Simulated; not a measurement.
A first try at a rigid scan of one bond length of Cl2H2SeSn, SMILES [Cl][SnH]([Cl])[SeH], using the DFT code, driven from Python.

`run_scan.py`:
```python
"""Stretching a bond of Cl2H2SeSn, the rest held rigid."""

import warnings

import dft as az
import numpy as np

BASIS = "def2-SVP"
FUNCTIONAL = "r2SCAN"


def main() -> None:
    warnings.simplefilter("ignore", az.DeckWarning)

    cl2h2sesn = (
        az.Crystal.molecule()
        .atom("Cl", (-1.10896, -1.53662, 1.28037))
        .atom("Sn", (0.46526, -0.18574, 0.23725))
        .atom("Cl", (1.93606, -1.60971, -0.83342))
        .atom("Se", (-0.7277, 1.24845, -1.48593))
        .atom("H", (1.35482, 0.70329, 1.48392))
        .atom("H", (-1.91947, 1.38034, -0.6822))
    )

    symbols = [site.symbol for site in cl2h2sesn.cartesian_sites]
    start = np.array([site.position_ang for site in cl2h2sesn.cartesian_sites])
    axis = (start[2] - start[1]) / np.linalg.norm(start[2] - start[1])
    moving = [2]
    lengths, energies = [2.033, 2.125, 2.218, 2.31, 2.403, 2.495, 2.587, 2.726], []
    for length in lengths:
        xyz = start.copy()
        xyz[moving] += (length - np.linalg.norm(start[2] - start[1])) * axis
        point = az.Crystal.molecule()
        for symbol, place in zip(symbols, xyz):
            point = point.atom(symbol, place.tolist())
        base = point.calculation()
        base = base.basis(gaussian=BASIS)
        base = base.functional(FUNCTIONAL)
        base = base.spin("collinear", total=1)
        summary = base.run(threads=1).report
        energies.append(summary["free_energy_ev"])
        print(f"r = {length:6.3f} A  E = {energies[-1]:.5f} eV  <S^2> = {abs(summary['mean_field']['state']['spin_squared']):.3f}")

    # quartic fit about the minimum
    fit = np.polynomial.Polynomial.fit(lengths, np.array(energies) - min(energies), 4).convert()
    roots = [r.real for r in fit.deriv().roots() if abs(r.imag) < 1e-9 and fit.deriv(2)(r.real) > 0]
    r_e = min(roots, key=lambda r: abs(r - lengths[int(np.argmin(energies))]))
    print(f"minimum of the fit at {r_e:.4f} A, force constant {fit.deriv(2)(r_e):.2f} eV/A^2")


if __name__ == "__main__":
    main()
```

```console
$ python run_scan.py
Traceback (most recent call last):
  File "run_scan.py", line 52, in <module>
    main()
    ~~~~^^
  File "run_scan.py", line 40, in main
    summary = base.run(threads=1).report
              ~~~~~~~~^^^^^^^^^^^
  ...
dft.GaussianBasisError: a molecule whose nuclei and cores have a total charge of 92 cannot have a net charge of 0 together with 1 unpaired electrons
$ echo $?
1
```
(Library frames cut from the traceback.)

Why does it end like this?

The fault: the count of unpaired electrons doesn't fit the count of electrons. The correction:

```diff
--- before
+++ after
@@ -38,3 +38,2 @@
         base = base.functional(FUNCTIONAL)
-        base = base.spin("collinear", total=1)
         summary = base.run(threads=1).report
```

After the fix:

Output of `python run_scan.py`:
```text
r =  2.033 A  E = -96245.49423 eV  <S^2> = 0.000
r =  2.125 A  E = -96246.13350 eV  <S^2> = 0.000
r =  2.218 A  E = -96246.47833 eV  <S^2> = 0.000
r =  2.310 A  E = -96246.61025 eV  <S^2> = 0.000
r =  2.403 A  E = -96246.59743 eV  <S^2> = 0.000
r =  2.495 A  E = -96246.48696 eV  <S^2> = 0.000
r =  2.587 A  E = -96246.31281 eV  <S^2> = 0.000
r =  2.726 A  E = -96245.98069 eV  <S^2> = 0.000
minimum of the fit at 2.3437 A, force constant 14.72 eV/A^2
```

Caveats:
- Total energies depend on the basis set; only differences at equal settings carry meaning.
- The rest of the molecule is held rigid at a force-field or estimated start geometry, and the basis set is modest; single-reference methods fail as a bond breaks.
- def2 sets replace the cores of elements past krypton by effective core potentials.
- The orbitals are restricted, so S² is zero by construction.
- Wall time of the script: 67 s on 1 thread of Arm Neoverse V1 (shared host), peak memory 0.24 GiB.

(Lines on the test bed's own set-up are left out of the output.)
